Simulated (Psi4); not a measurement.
# BSiN2H5 (SMILES N[SiH]1BN1): levels of theory compared

Wanted: a comparison of 5 runs (B3LYP/cc-pVDZ, BHLYP/cc-pVDZ, CAM-B3LYP/cc-pVDZ, M06-L/cc-pVDZ, PBE0/cc-pVDZ) of BSiN2H5. 

Program for the calculation: Psi4 1.11.

### 1 Starting point

BSiN2H5: 9 atoms, total charge 0, spin state singlet. As SMILES, `N[SiH]1BN1`. The N1–Si2 distance was set to 2.553 Å, away from the relaxed value. At this shape a bond of the SMILES string is far longer than usual.

Bond lengths: Si2–B3 1.914 Å, Si2–N4 1.755 Å, B3–N4 1.389 Å, N1–H5 1.006 Å, N1–H6 1.005 Å, Si2–H7 1.482 Å, B3–H8 1.190 Å, N4–H9 1.011 Å. Angles: Si2–B3–N4 61.8°, B3–Si2–N4 44.2°, Si2–N4–B3 74.0°, Si2–B3–H8 163.8°, N4–B3–H8 134.4°, B3–Si2–H7 127.1°, N4–Si2–H7 113.4°, Si2–N4–H9 150.8°, B3–N4–H9 135.2°, H5–N1–H6 112.9°. A long bond or contact: N1–Si2 2.553 Å.

### 2 Energy and gradient at B3LYP/cc-pVDZ (run 1)

calc.in

```
memory 2.2 GB

molecule {
  0 1
  N     -1.086148     2.294396     0.062051
  Si     0.258900     0.175500     0.530500
  B     -0.233900    -1.625800     0.110200
  N      0.650500    -0.971600    -0.738400
  H     -0.669648     3.209596     0.056751
  H     -2.010148     2.283596    -0.333449
  H      1.441200     0.620900     1.305200
  H     -0.741300    -2.702400     0.114400
  H      1.134000    -1.211600    -1.592900
  symmetry c1
}

set {
  basis                cc-pVDZ
  puream               true
  e_convergence        1e-09
  d_convergence        1e-08
  scf_type             pk
  dft_radial_points    99
  dft_spherical_points 590
}

E, wfn = gradient('b3lyp', return_wfn=True)
```

Run with:

```bash
psi4 calc.in calc.out -n 1
```

calc.out:

```text
[...]
  Running in c1 symmetry.
[...]
  Nuclear repulsion =  134.061429513028173
[...]
  Multiplicity = 1
[...]
  Nalpha       = 19
  Nbeta        = 19
[...]
    Number of basis functions: 85
[...]
   @RKS iter   1:  -426.23283396405441   -2.08329e-01   1.25839e-02 ADIIS/DIIS
[...]
   @RKS iter  14:  -426.78533282875850   -1.59162e-12   3.34613e-09 DIIS
[...]
  @RKS Final Energy:  -426.78533282875850
   => Energetics <=
    Nuclear Repulsion Energy =            134.0614295130281732
    One-Electron Energy =                -852.0344964867811086
    Two-Electron Energy =                 323.9867639046202044
    DFT Exchange-Correlation Energy =     -32.7990297596257889
    Empirical Dispersion Energy =           0.0000000000000000
    VV10 Nonlocal Energy =                  0.0000000000000000
    Total Energy =                       -426.7853328287584986
[...]
  -Total Gradient:
     Atom            X                  Y                   Z
    ------   -----------------  -----------------  -----------------
       1       -0.035059835068     0.059304731832    -0.029572820053
       2        0.039484516891    -0.066272865394     0.005773730136
       3        0.004390711835     0.006901183061     0.006593806053
       4        0.000304341104     0.001052220135     0.001871888147
       5       -0.012871351871    -0.004764242005     0.003827305077
       6        0.006678501245     0.009121872801     0.008574429794
       7       -0.000826498587    -0.007862756717    -0.000173133169
       8        0.001884086438     0.000883040718    -0.002557800318
       9       -0.003988789294     0.001630066371     0.005662644877
[...]
```

Run time: 43 s. Hardware: 1 thread of Intel Xeon Platinum 8259CL at 2.50GHz (Skylake/Cascade Lake), shared host; peak memory 1.4 GiB.

### 3 The energy at BHLYP/cc-pVDZ (run 2)

input.inp

```
memory 2200 mb

molecule geom {
  N
  Si 1 2.5531
  B 2 1.914206 1 127.23336
  N 3 1.389339 2 61.77956 1 99.73396
  H 1 1.00553 2 122.55606 4 -107.4643
  H 1 1.005143 5 112.85974 2 -166.95652
  H 2 1.482017 4 113.35466 3 119.86677
  H 3 1.190185 4 134.38438 2 178.29311
  H 4 1.010714 3 135.16131 8 -0.87641
  units angstrom
  symmetry c1
}

set basis cc-pVDZ
set puream true
set e_convergence 1e-09
set d_convergence 1e-08
set scf_type pk
set dft_radial_points 99
set dft_spherical_points 590

result, w = energy("bhhlyp", return_wfn=True)
oeprop(w, "MAYER_INDICES", "MULLIKEN_CHARGES", "QUADRUPOLE")
print_variables()
```

Run with:

```bash
psi4 -n 1 input.inp input.out
```

input.out:

```text
[...]
  Running in c1 symmetry.
[...]
  Nuclear repulsion =  134.061435802606127
[...]
  Multiplicity = 1
[...]
  Nalpha       = 19
  Nbeta        = 19
[...]
    Number of basis functions: 85
[...]
   @RKS iter   1:  -426.32390103118058   -5.89781e-01   1.00136e-02 DIIS/ADIIS
[...]
   @RKS iter  14:  -426.67164616080692   -3.86535e-12   6.42741e-09 DIIS
[...]
  @RKS Final Energy:  -426.67164616080692
   => Energetics <=
    Nuclear Repulsion Energy =            134.0614358026061268
    One-Electron Energy =                -851.9518296590420050
    Two-Electron Energy =                 312.1662193168831436
    DFT Exchange-Correlation Energy =     -20.9474716212542624
    Empirical Dispersion Energy =           0.0000000000000000
    VV10 Nonlocal Energy =                  0.0000000000000000
    Total Energy =                       -426.6716461608069153
[...]
 Multipole Moments:
 ------------------------------------------------------------------------------------
     Multipole            Electronic (a.u.)      Nuclear  (a.u.)        Total (a.u.)
 ------------------------------------------------------------------------------------
 L = 1.  Multiply by 2.5417464519 to convert [e a0] to [Debye]
 Dipole X            :         -0.1734730            0.8197576            0.6462845
 Dipole Y            :         -1.1596175            1.1019658           -0.0576517
 Dipole Z            :          3.9839740           -3.0503340            0.9336401
 Magnitude           :                                                    1.1369658
 L = 2.  Multiply by 1.3450342976 to convert [e a0^2] to [Debye ang]
 Quadrupole XX       :        -66.8327424           43.7069808          -23.1257616
 Quadrupole XY       :         15.1750452          -15.5814296           -0.4063844
[...]
```

Run time: 23 s. Hardware: 1 thread of Intel Xeon Platinum 8259CL at 2.50GHz (Skylake/Cascade Lake), shared host; peak memory 1.4 GiB.

Runs 3 to 4 aren't shown in full; the table further down has their settings and results.

### 4 Energy and forces at PBE0/cc-pVDZ (run 5)

job.inp

```
memory 2.2 GB

molecule system {
  0 1
  N     -1.086148     2.294396     0.062051
  Si     0.258900     0.175500     0.530500
  B     -0.233900    -1.625800     0.110200
  N      0.650500    -0.971600    -0.738400
  H     -0.669648     3.209596     0.056751
  H     -2.010148     2.283596    -0.333449
  H      1.441200     0.620900     1.305200
  H     -0.741300    -2.702400     0.114400
  H      1.134000    -1.211600    -1.592900
  symmetry c1
  no_reorient
  no_com
}

set basis cc-pVDZ
set puream true
set e_convergence 1e-09
set d_convergence 1e-08
set scf_type pk
set dft_radial_points 99
set dft_spherical_points 590

e, wfn = gradient('pbe0', return_wfn=True)
oeprop(wfn, 'MAYER_INDICES', 'WIBERG_LOWDIN_INDICES', 'QUADRUPOLE')
```

Run with:

```bash
psi4 -n 1 job.inp job.out
```

job.out:

```text
[...]
  Running in c1 symmetry.
[...]
  Nuclear repulsion =  134.061429513028173
[...]
  Multiplicity = 1
[...]
  Nalpha       = 19
  Nbeta        = 19
[...]
    Number of basis functions: 85
[...]
   @RKS iter   1:  -426.01425569645636   -3.23749e-01   1.14394e-02 ADIIS/DIIS
[...]
   @RKS iter  14:  -426.47318012950706   -4.26326e-12   5.03991e-09 DIIS
[...]
  @RKS Final Energy:  -426.47318012950706
   => Energetics <=
    Nuclear Repulsion Energy =            134.0614295130281732
    One-Electron Energy =                -852.0145055124929740
    Two-Electron Energy =                 322.0015063748505213
    DFT Exchange-Correlation Energy =     -30.5216105048928270
    Empirical Dispersion Energy =           0.0000000000000000
    VV10 Nonlocal Energy =                  0.0000000000000000
    Total Energy =                       -426.4731801295070568
[...]
  -Total Gradient:
     Atom            X                  Y                   Z
    ------   -----------------  -----------------  -----------------
       1       -0.035723662204     0.060362922104    -0.029545101252
       2        0.041790531233    -0.065650211943     0.008893079281
       3        0.003487617783     0.003569230371     0.006017985422
       4        0.000189152704     0.000317592585     0.001603932580
       5       -0.012414052421    -0.002916427931     0.003808795860
       6        0.004940730130     0.009420384739     0.007892344079
       7       -0.001280143076    -0.008042447290    -0.000495930389
       8        0.002296820187     0.001936209395    -0.002510384049
       9       -0.003290177614     0.000996876154     0.004334544257
[...]
```

Run time: 44 s. Hardware: 1 thread of Intel Xeon Platinum 8259CL at 2.50GHz (Skylake/Cascade Lake), shared host; peak memory 1.4 GiB.

### 5 Overview of the runs

| run | level | task | energy (Eh) | dipole moment (D) | HOMO energy (eV) | LUMO energy (eV) | wall time |
| --- | --- | --- | --- | --- | --- | --- | --- |
| 1 | B3LYP/cc-pVDZ | gradient | -426.785333 | 2.69 | -4.83 | -1.71 | 43 s |
| 2 | BHLYP/cc-pVDZ | energy | -426.671646 | 2.89 | -6.45 | -0.50 | 23 s |
| 3 | CAM-B3LYP/cc-pVDZ | energy | -426.687247 | 2.81 | -6.50 | -0.36 | 34 s |
| 4 | M06-L/cc-pVDZ | gradient | -426.748721 | 2.68 | -3.87 | -2.17 | 83 s |
| 5 | PBE0/cc-pVDZ | gradient | -426.473180 | 2.76 | -5.11 | -1.52 | 44 s |

### 6 Results

| quantity | value |
| --- | --- |
| run 5: total energy | -426.47318 Eh |
| run 5: dipole moment | 2.76 D |
| run 5: HOMO energy | -5.11 eV |
| run 5: LUMO energy | -1.52 eV |
| run 5: HOMO–LUMO gap | 3.60 eV |
| run 5: largest force on an atom | 4.028 eV/Å |

What this shows: The dipole moment (its size) runs from 2.68 D (M06-L/cc-pVDZ) to 2.89 D (BHLYP/cc-pVDZ). The HOMO–LUMO gap runs from 1.70 eV (M06-L/cc-pVDZ) to 6.14 eV (CAM-B3LYP/cc-pVDZ). Totals of different functionals can't be ranked against each other. In all runs a closed-shell determinant meets a far-stretched bond; if it breaks into open shells, such a determinant describes it badly, and no broken-symmetry solution was shown. All runs together took 3.8 min, the longest 83 s.
